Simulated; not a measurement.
# C+ (doublet): energies up the ladder

The task, for C+ (doublet): energies up the ladder. Charge +1. Spin multiplicity 2.

Program: an electronic-structure code. Level of theory: the levels named in each step. These are calculated values, not measurements.

## 1. Starting point

Coordinates:

```xyz
1

C     0.0000    0.0000    0.0000
```

## 2. Single point, PBE0/def2-TZVPP

Input file input.yaml:

```yaml
crystal:
  periodic: [false, false, false]
  atoms:
    - { symbol: C, position_ang: [0.0, 0.0, 0.0] }
magnetization:
  spin_polarized: true
  initial_magnetization: 1
total_charge: 1
basis:
  gaussian: { orbitals: def2-TZVPP }
hamiltonian:
  xc: pbe0
```

Started as:

```bash
dft run input.yaml --threads 1 --pin off --max-ram 2560MiB --backend cpu --events-out ev --progress --plain --runs-dir out
```

The program printed:

```text
Warning: RAYON_NUM_THREADS=1 ignored (pool sized by the plan → 1); use --threads N
Engine: dft, x86_64-unknown-linux-gnu
Functional definition: PBE0
  parameter a = 0.25
  parameter kappa = 0.804
  parameter beta = 0.06672455060314922
  exchange = (1 - a)*pbe_x(kappa = kappa, mu = beta*pi^2/3) + a*exact_x
  correlation = pbe_c(beta = beta)
180 factors; their error is unknown
mean field evaluation 1: about -1017.0808 eV, gradient 6.0e0 eV
mean field evaluation 2: about -1017.2237 eV, gradient 1.1e0 eV
mean field evaluation 4: about -1017.2285 eV, gradient 6.7e-3 eV
mean field evaluation 8: about -1017.2265 eV, gradient 7.0e-4 eV
mean field -1017.22645006 eV, -37.3823825389 hartree, gradient 2.7e-5 eV, S^2 0.752711; 0 other end points of the search recorded, 0 dependent functions left out
reference -1017.22646663 eV, -37.3823831479 hartree; 3, 2 occupied and 28, 29 virtual orbitals, 180 factors
Total energy: -1017.22646663 eV, -37.3823831479 hartree
```

Run time: 0.87 s. Hardware: 1 thread of Intel Xeon at 2.50GHz (Skylake/Cascade Lake), shared host; peak memory 0.075 GiB.

## 3. Single point, PBE/def2-TZVPP

input.yaml: that of step 2 with these lines changed.

```diff
@@ -11,2 +11,2 @@
 hamiltonian:
-  xc: pbe0
+  xc: pbe
```

Started as:

```bash
dft run input.yaml --threads 1 --pin off --max-ram 2560MiB --backend cpu --events-out ev --progress --plain --runs-dir out
```

The program printed:

```text
Warning: RAYON_NUM_THREADS=1 ignored (pool sized by the plan → 1); use --threads N
Engine: dft, x86_64-unknown-linux-gnu
Functional definition: PBE
  parameter kappa = 0.804
  parameter beta = 0.06672455060314922
  exchange = pbe_x(kappa = kappa, mu = beta*pi^2/3)
  correlation = pbe_c(beta = beta)
180 factors; their error is unknown
mean field evaluation 1: about -1016.6390 eV, gradient 8.2e0 eV
mean field evaluation 2: about -1016.9215 eV, gradient 2.7e0 eV
mean field evaluation 4: about -1016.9524 eV, gradient 7.7e-3 eV
mean field evaluation 8: about -1016.9483 eV, gradient 8.6e-4 eV
mean field evaluation 16: about -1016.9483 eV, gradient 1.4e-3 eV
mean field evaluation 32: about -1016.8135 eV, gradient 5.4e0 eV
mean field -1016.94827888 eV, -37.3721599364 hartree, gradient 1.2e-5 eV, S^2 0.752061; 6 other end points of the search recorded, 0 dependent functions left out
reference -1016.94830144 eV, -37.3721607654 hartree; 3, 2 occupied and 28, 29 virtual orbitals, 180 factors
Total energy: -1016.94830144 eV, -37.3721607654 hartree
```

Run time: 2 s. Hardware: 1 thread of Intel Xeon at 2.50GHz (Skylake/Cascade Lake), shared host; peak memory 0.075 GiB.

## 4. Single point, r2SCAN/def2-TZVPP

input.yaml: that of step 3 with these lines changed.

```diff
@@ -11,2 +11,2 @@
 hamiltonian:
-  xc: pbe
+  xc: r2scan
```

Started as:

```bash
dft run input.yaml --threads 1 --pin off --max-ram 2560MiB --backend cpu --events-out ev --progress --plain --runs-dir out
```

The program printed:

```text
Warning: RAYON_NUM_THREADS=1 ignored (pool sized by the plan → 1); use --threads N
Engine: dft, x86_64-unknown-linux-gnu
Functional definition: r2SCAN
  parameter k0 = 0.174
  parameter k1 = 0.065
  parameter a1 = 4.9479
  exchange = r2scan_x(k0 = k0, k1 = k1, a1 = a1)
  correlation = r2scan_c
180 factors; their error is unknown
mean field evaluation 1: about -1017.6271 eV, gradient 6.9e0 eV
mean field evaluation 2: about -1017.8169 eV, gradient 1.5e0 eV
mean field evaluation 4: about -1017.8251 eV, gradient 9.3e-3 eV
mean field evaluation 8: about -1017.8195 eV, gradient 1.2e-3 eV
mean field -1017.81953641 eV, -37.4041780601 hartree, gradient 1.6e-5 eV, S^2 0.754500; 0 other end points of the search recorded, 0 dependent functions left out
reference -1017.81954412 eV, -37.4041783436 hartree; 3, 2 occupied and 28, 29 virtual orbitals, 180 factors
Total energy: -1017.81954412 eV, -37.4041783436 hartree
```

Wall time 1.3 s (1 thread of Intel Xeon at 2.50GHz (Skylake/Cascade Lake), shared host); peak memory 0.083 GiB.

## 5. Single point, B3LYP/def2-TZVPP

input.yaml: that of step 4 with these lines changed.

```diff
@@ -11,2 +11,2 @@
 hamiltonian:
-  xc: r2scan
+  xc: { name: B3LYP }
```

Started as:

```bash
dft run input.yaml --threads 1 --pin off --max-ram 2560MiB --backend cpu --events-out ev --progress --plain --runs-dir out
```

The program printed:

```text
Warning: RAYON_NUM_THREADS=1 ignored (pool sized by the plan → 1); use --threads N
Engine: dft, x86_64-unknown-linux-gnu
Functional definition: B3LYP
  parameter a0 = 0.2
  parameter ax = 0.72
  parameter ac = 0.81
  exchange = (1 - a0 - ax)*slater_x + ax*b88_x + a0*exact_x
  correlation = (1 - ac)*vwn_rpa_c + ac*lyp_c
180 factors; their error is unknown
mean field evaluation 1: about -1018.4776 eV, gradient 6.8e0 eV
mean field evaluation 2: about -1018.6658 eV, gradient 1.6e0 eV
mean field evaluation 4: about -1018.6753 eV, gradient 7.1e-3 eV
mean field evaluation 8: about -1018.6722 eV, gradient 7.2e-4 eV
mean field -1018.67218343 eV, -37.4355122602 hartree, gradient 2.8e-5 eV, S^2 0.752335; 0 other end points of the search recorded, 0 dependent functions left out
reference -1018.67231021 eV, -37.4355169193 hartree; 3, 2 occupied and 28, 29 virtual orbitals, 180 factors
Total energy: -1018.67231021 eV, -37.4355169193 hartree
```

It took 0.82 s on 1 thread of Intel Xeon at 2.50GHz (Skylake/Cascade Lake), shared host; peak memory 0.072 GiB.

## 6. Single point, wB97M-V/def2-TZVPP

input.yaml: that of step 5 with these lines changed.

```diff
@@ -11,2 +11,2 @@
 hamiltonian:
-  xc: { name: B3LYP }
+  xc: { name: wB97M-V }
```

Started as:

```bash
dft run input.yaml --threads 1 --pin off --max-ram 2560MiB --backend cpu --events-out ev --progress --plain --runs-dir out
```

The program printed:

```text
Warning: RAYON_NUM_THREADS=1 ignored (pool sized by the plan → 1); use --threads N
Engine: dft, x86_64-unknown-linux-gnu
Functional definition: wB97M-V
  parameter omega = 0.3/bohr
  parameter cx = 0.15
  parameter cx01 = 1.007
  parameter cx10 = 0.259
  parameter css00 = 0.443
  parameter css04 = -1.437
  parameter css10 = -4.535
  parameter css20 = -3.390
  parameter css43 = 4.278
  parameter cos00 = 1.000
  parameter cos10 = 1.358
  parameter cos20 = 2.924
  parameter cos21 = -8.812
  parameter cos60 = -1.390
  parameter cos61 = 9.142
  parameter b = 6.0
  parameter c = 0.01
  gx(w, u) = 1 - cx + cx01*u + cx10*w
  gss(w, u) = css00 + css04*u^4 + css10*w + css20*w^2 + css43*w^4*u^3
  gos(w, u) = cos00 + cos10*w + (cos20 + cos21*u)*w^2 + (cos60 + cos61*u)*w^6
  exchange = spin_sum(e_x_unif_sr(omega)*gx(b97_w, b97_u_x)) + cx*exact_x_sr(omega) + exact_x_lr(omega)
  correlation = spin_sum(e_c_pw_mod_same_spin*gss(b97_w, b97_u_same))
      + integral(e_c_pw_mod_opposite_spin*gos(b97_w_opposite, b97_u_opposite)) + vv10(b, c)
180 factors; their error is unknown
39 factors; integrals over basis functions are off by at most 3.8e-5 eV
mean field evaluation 1: about -1018.4884 eV, gradient 4.5e0 eV
mean field evaluation 2: about -1018.5506 eV, gradient 6.2e-1 eV
mean field evaluation 4: about -1018.5525 eV, gradient 1.3e-2 eV
mean field evaluation 8: about -1018.5492 eV, gradient 8.5e-4 eV
mean field -1018.54921519 eV, -37.4309932607 hartree, gradient 3.9e-6 eV, S^2 0.751017; 0 other end points of the search recorded, 0 dependent functions left out
reference -1018.54923916 eV, -37.4309941415 hartree; 3, 2 occupied and 28, 29 virtual orbitals, 180 factors
Total energy: -1018.54923916 eV, -37.4309941415 hartree
```

Wall time 1.7 s (1 thread of Intel Xeon at 2.50GHz (Skylake/Cascade Lake), shared host); peak memory 0.095 GiB.

## 7. Single point, B2PLYP/def2-TZVPP

input.yaml: that of step 6 with these lines changed.

```diff
@@ -11,2 +11,2 @@
 hamiltonian:
-  xc: { name: wB97M-V }
+  xc: { name: B2PLYP }
```

Started as:

```bash
dft run input.yaml --threads 1 --pin off --max-ram 2560MiB --backend cpu --events-out ev --progress --plain --runs-dir out
```

The program printed:

```text
Warning: RAYON_NUM_THREADS=1 ignored (pool sized by the plan → 1); use --threads N
Engine: dft, x86_64-unknown-linux-gnu
Functional definition: B2PLYP
  parameter a = 0.53
  parameter c = 0.27
  exchange = (1 - a)*b88_x + a*exact_x
  correlation = (1 - c)*lyp_c + c*(mp2_os + mp2_ss)
190 factors; integrals over basis functions are off by at most 5.4e-5 eV
mean field evaluation 1: about -1017.4083 eV, gradient 5.1e0 eV
mean field evaluation 2: about -1017.4084 eV, gradient 5.1e0 eV
mean field evaluation 4: about -1017.5203 eV, gradient 1.6e-1 eV
mean field evaluation 8: about -1017.5205 eV, gradient 1.3e-4 eV
mean field -1017.52046025 eV, -37.3931872140 hartree, gradient 5.1e-6 eV, S^2 0.753716; 0 other end points of the search recorded, 0 dependent functions left out
1 core orbitals not correlated: weight in the atoms' cores, before any rotation towards them, 1.000 or more for the frozen orbitals, at most 0.000 for the correlated occupied ones
reference -1017.52053882 eV, -37.3931901015 hartree; 2, 1 occupied and 28, 29 virtual orbitals, 190 factors
second order -1.74627847 eV of doubles, -0.00000000 eV of singles
Total energy: -1017.99203401 eV, -37.4105172300 hartree
```

Run time: 1.2 s. Hardware: 1 thread of Intel Xeon at 2.50GHz (Skylake/Cascade Lake), shared host; peak memory 0.079 GiB.

## 8. Single point, LDA/def2-TZVPP

input.yaml: that of step 7 with these lines changed.

```diff
@@ -11,2 +11,2 @@
 hamiltonian:
-  xc: { name: B2PLYP }
+  xc: lda
```

Started as:

```bash
dft run input.yaml --threads 1 --pin off --max-ram 2560MiB --backend cpu --events-out ev --progress --plain --runs-dir out
```

The program printed:

```text
Warning: RAYON_NUM_THREADS=1 ignored (pool sized by the plan → 1); use --threads N
Engine: dft, x86_64-unknown-linux-gnu
Functional definition: SPW92
  exchange = slater_x
  correlation = pw_c
180 factors; their error is unknown
mean field evaluation 1: about -1007.5119 eV, gradient 7.9e0 eV
mean field evaluation 2: about -1007.7875 eV, gradient 2.9e0 eV
mean field evaluation 4: about -1007.8220 eV, gradient 6.9e-2 eV
mean field evaluation 8: about -1007.8176 eV, gradient 4.9e-4 eV
mean field evaluation 16: about -1007.8176 eV, gradient 1.4e-3 eV
mean field -1007.81756720 eV, -37.0366124714 hartree, gradient 3.1e-5 eV, S^2 0.751158; 1 other end points of the search recorded, 0 dependent functions left out
reference -1007.81758659 eV, -37.0366131839 hartree; 3, 2 occupied and 28, 29 virtual orbitals, 180 factors
Total energy: -1007.81758659 eV, -37.0366131839 hartree
```

Run time: 0.84 s. Hardware: 1 thread of Intel Xeon at 2.50GHz (Skylake/Cascade Lake), shared host; peak memory 0.073 GiB.

## 9. Single point, PBE0/def2-SVP

input.yaml: that of step 8 with these lines changed.

```diff
@@ -9,4 +9,4 @@
 basis:
-  gaussian: { orbitals: def2-TZVPP }
+  gaussian: { orbitals: def2-SVP }
 hamiltonian:
-  xc: lda
+  xc: pbe0
```

Started as:

```bash
dft run input.yaml --threads 1 --pin off --max-ram 2560MiB --backend cpu --events-out ev --progress --plain --runs-dir out
```

The program printed:

```text
Warning: RAYON_NUM_THREADS=1 ignored (pool sized by the plan → 1); use --threads N
Engine: dft, x86_64-unknown-linux-gnu
Functional definition: PBE0
  parameter a = 0.25
  parameter kappa = 0.804
  parameter beta = 0.06672455060314922
  exchange = (1 - a)*pbe_x(kappa = kappa, mu = beta*pi^2/3) + a*exact_x
  correlation = pbe_c(beta = beta)
73 factors; integrals over basis functions are off by at most 1.6e-4 eV
mean field evaluation 1: about -1015.8482 eV, gradient 4.1e0 eV
mean field evaluation 2: about -1015.9402 eV, gradient 5.9e-1 eV
mean field evaluation 4: about -1015.9374 eV, gradient 1.4e-1 eV
mean field evaluation 8: about -1015.9375 eV, gradient 1.6e-5 eV
mean field -1015.93748759 eV, -37.3350140418 hartree, gradient 1.6e-5 eV, S^2 0.751936; 0 other end points of the search recorded, 0 dependent functions left out
reference -1015.93749884 eV, -37.3350144552 hartree; 3, 2 occupied and 11, 12 virtual orbitals, 73 factors
Total energy: -1015.93749884 eV, -37.3350144552 hartree
```

Wall time 0.7 s (1 thread of Intel Xeon at 2.50GHz (Skylake/Cascade Lake), shared host); peak memory 0.072 GiB.

## 10. Single point, PBE/def2-SVP

input.yaml: that of step 9 with these lines changed.

```diff
@@ -11,2 +11,2 @@
 hamiltonian:
-  xc: pbe0
+  xc: pbe
```

Started as:

```bash
dft run input.yaml --threads 1 --pin off --max-ram 2560MiB --backend cpu --events-out ev --progress --plain --runs-dir out
```

The program printed:

```text
Warning: RAYON_NUM_THREADS=1 ignored (pool sized by the plan → 1); use --threads N
Engine: dft, x86_64-unknown-linux-gnu
Functional definition: PBE
  parameter kappa = 0.804
  parameter beta = 0.06672455060314922
  exchange = pbe_x(kappa = kappa, mu = beta*pi^2/3)
  correlation = pbe_c(beta = beta)
149 factors; their error is unknown
mean field evaluation 1: about -1015.4756 eV, gradient 5.5e0 eV
mean field evaluation 2: about -1015.6794 eV, gradient 1.4e0 eV
mean field evaluation 4: about -1015.6960 eV, gradient 7.8e-4 eV
mean field evaluation 8: about -1015.6853 eV, gradient 8.0e-5 eV
mean field evaluation 16: about -1015.6853 eV, gradient 1.2e-4 eV
mean field -1015.68533581 eV, -37.3257476348 hartree, gradient 3.8e-7 eV, S^2 0.751543; 2 other end points of the search recorded, 0 dependent functions left out
reference -1015.68535084 eV, -37.3257481872 hartree; 3, 2 occupied and 11, 12 virtual orbitals, 149 factors
Total energy: -1015.68535084 eV, -37.3257481872 hartree
```

Wall time 0.86 s (1 thread of Intel Xeon at 2.50GHz (Skylake/Cascade Lake), shared host); peak memory 0.073 GiB.

## 11. Single point, CCSD(T)/def2-TZVPP

input.yaml: that of step 10 with these lines changed.

```diff
@@ -9,4 +9,6 @@
 basis:
-  gaussian: { orbitals: def2-SVP }
-hamiltonian:
-  xc: pbe
+  gaussian: { orbitals: def2-TZVPP }
+correlation:
+  method: ccsd_t
+scf:
+  omitted_lower_state_checks: [cluster_reference]
```

Started as:

```bash
dft run input.yaml --threads 1 --pin off --max-ram 2560MiB --backend cpu --events-out ev --progress --plain --runs-dir out
```

The program printed:

```text
Warning: RAYON_NUM_THREADS=1 ignored (pool sized by the plan → 1); use --threads N
Engine: dft, x86_64-unknown-linux-gnu
Functional definition: HF
  exchange = exact_x
  correlation = 0
these checks for a lower state are left out or cut short: cluster_reference
190 factors; integrals over basis functions are off by at most 5.4e-5 eV
mean field evaluation 1: about -1014.5919 eV, gradient 6.0e0 eV
mean field evaluation 2: about -1014.5922 eV, gradient 6.0e0 eV
mean field evaluation 4: about -1014.8629 eV, gradient 2.1e-1 eV
mean field evaluation 8: about -1014.8634 eV, gradient 6.3e-4 eV
mean field evaluation 16: about -1014.8634 eV, gradient 2.0e-4 eV
mean field -1014.86336698 eV, -37.2955408375 hartree, gradient 1.9e-6 eV, S^2 0.756560; 3 other end points of the search recorded, 0 dependent functions left out
1 core orbitals not correlated: weight in the atoms' cores, before any rotation towards them, 1.000 or more for the frozen orbitals, at most 0.000 for the correlated occupied ones
reference -1014.86336698 eV, -37.2955408375 hartree; 2, 1 occupied and 28, 29 virtual orbitals, 190 factors
second order -1.35863718 eV of doubles, -0.00000000 eV of singles
cycle   1  -1.72945075 eV  change   -3.7e-1 eV  update   5.5e-2
cycle   2  -1.99965471 eV  change   -2.7e-1 eV  update   2.7e-2
cycle   3  -2.00876886 eV  change   -9.1e-3 eV  update   4.0e-3
cycle   4  -2.01149338 eV  change   -2.7e-3 eV  update   6.8e-4
cycle   5  -2.01043275 eV  change    1.1e-3 eV  update   1.3e-4
cycle   6  -2.01081737 eV  change   -3.8e-4 eV  update   3.6e-5
cycle   7  -2.01071796 eV  change    9.9e-5 eV  update   9.0e-6
cycle   8  -2.01073300 eV  change   -1.5e-5 eV  update   1.8e-6
cycle   9  -2.01073337 eV  change   -3.7e-7 eV  update   3.2e-7
perturbative correction -0.03093432 eV, -0.0011368154 hartree
Total energy: -1016.90503467 eV, -37.3705707412 hartree
Checks for a lower state left out: cluster_reference
```

Wall time 1.1 s (1 thread of Intel Xeon at 2.50GHz (Skylake/Cascade Lake), shared host); peak memory 0.085 GiB.

## 12. Single point, CCSD(T)/def2-QZVPP

input.yaml: that of step 11 with these lines changed.

```diff
@@ -9,3 +9,3 @@
 basis:
-  gaussian: { orbitals: def2-TZVPP }
+  gaussian: { orbitals: def2-QZVPP.json }
 correlation:
```

Started as:

```bash
dft run input.yaml --threads 1 --pin off --max-ram 2560MiB --backend cpu --events-out ev --progress --plain --runs-dir out
```

The program printed:

```text
Warning: RAYON_NUM_THREADS=1 ignored (pool sized by the plan → 1); use --threads N
Engine: dft, x86_64-unknown-linux-gnu
Functional definition: HF
  exchange = exact_x
  correlation = 0
these checks for a lower state are left out or cut short: cluster_reference
344 factors; integrals over basis functions are off by at most 2.4e-4 eV
mean field evaluation 1: about -1014.6222 eV, gradient 6.1e0 eV
mean field evaluation 2: about -1014.6234 eV, gradient 6.1e0 eV
mean field evaluation 4: about -1014.8949 eV, gradient 2.2e-1 eV
mean field evaluation 8: about -1014.8953 eV, gradient 4.7e-4 eV
mean field evaluation 16: about -1014.8953 eV, gradient 3.6e-5 eV
mean field -1014.89531125 eV, -37.2967147677 hartree, gradient 1.9e-6 eV, S^2 0.756664; 3 other end points of the search recorded, 0 dependent functions left out
1 core orbitals not correlated: weight in the atoms' cores, before any rotation towards them, 1.000 or more for the frozen orbitals, at most 0.000 for the correlated occupied ones
reference -1014.89531125 eV, -37.2967147677 hartree; 2, 1 occupied and 54, 55 virtual orbitals, 344 factors
second order -1.47155587 eV of doubles, -0.00000000 eV of singles
cycle   1  -1.81568940 eV  change   -3.4e-1 eV  update   5.3e-2
cycle   2  -2.08197910 eV  change   -2.7e-1 eV  update   2.7e-2
cycle   3  -2.08780976 eV  change   -5.8e-3 eV  update   3.8e-3
cycle   4  -2.09115588 eV  change   -3.3e-3 eV  update   6.6e-4
cycle   5  -2.09011694 eV  change    1.0e-3 eV  update   1.4e-4
cycle   6  -2.09030665 eV  change   -1.9e-4 eV  update   3.4e-5
cycle   7  -2.09029401 eV  change    1.3e-5 eV  update   6.3e-6
cycle   8  -2.09028974 eV  change    4.3e-6 eV  update   1.3e-6
cycle   9  -2.09029087 eV  change   -1.1e-6 eV  update   3.0e-7
perturbative correction -0.03444305 eV, -0.0012657587 hartree
Total energy: -1017.02004516 eV, -37.3747972989 hartree
Checks for a lower state left out: cluster_reference
```

It took 2.6 s on 1 thread of Intel Xeon at 2.50GHz (Skylake/Cascade Lake), shared host; peak memory 0.15 GiB.

## 13. Extrapolation to the basis-set limit

CCSD(T)/CBS estimate, frozen core: CCSD(T) correlation extrapolated, from def2-TZVPP and def2-QZVPP: mean field -1014.8997 eV, total -1017.0860 eV. The exponents are 7.88 (mean field) and 2.97 (correlation).

## 14. Total energies

```tsv
level	energy (eV)	CPU time
PBE0/def2-TZVPP	-1017.2265	0.5 s
PBE/def2-TZVPP	-1016.9483	1.3 s
r2SCAN/def2-TZVPP	-1017.8195	1.1 s
B3LYP/def2-TZVPP	-1018.6723	0.49 s
wB97M-V/def2-TZVPP	-1018.5492	1.2 s
B2PLYP/def2-TZVPP	-1017.9920	0.61 s
LDA/def2-TZVPP	-1007.8176	0.52 s
PBE0/def2-SVP	-1015.9375	0.36 s
PBE/def2-SVP	-1015.6854	0.61 s
CCSD(T)/def2-TZVPP	-1016.9050	0.82 s
CCSD(T)/def2-QZVPP	-1017.0200	2 s
CCSD(T)/CBS	-1017.0860	-
```

## 15. What came out

```
             quantity         value
energy at CCSD(T)/CBS  -1017.086 eV
```

In words: These totals serve in differences with atoms or fragments at the same level; alone they don't rank the methods.
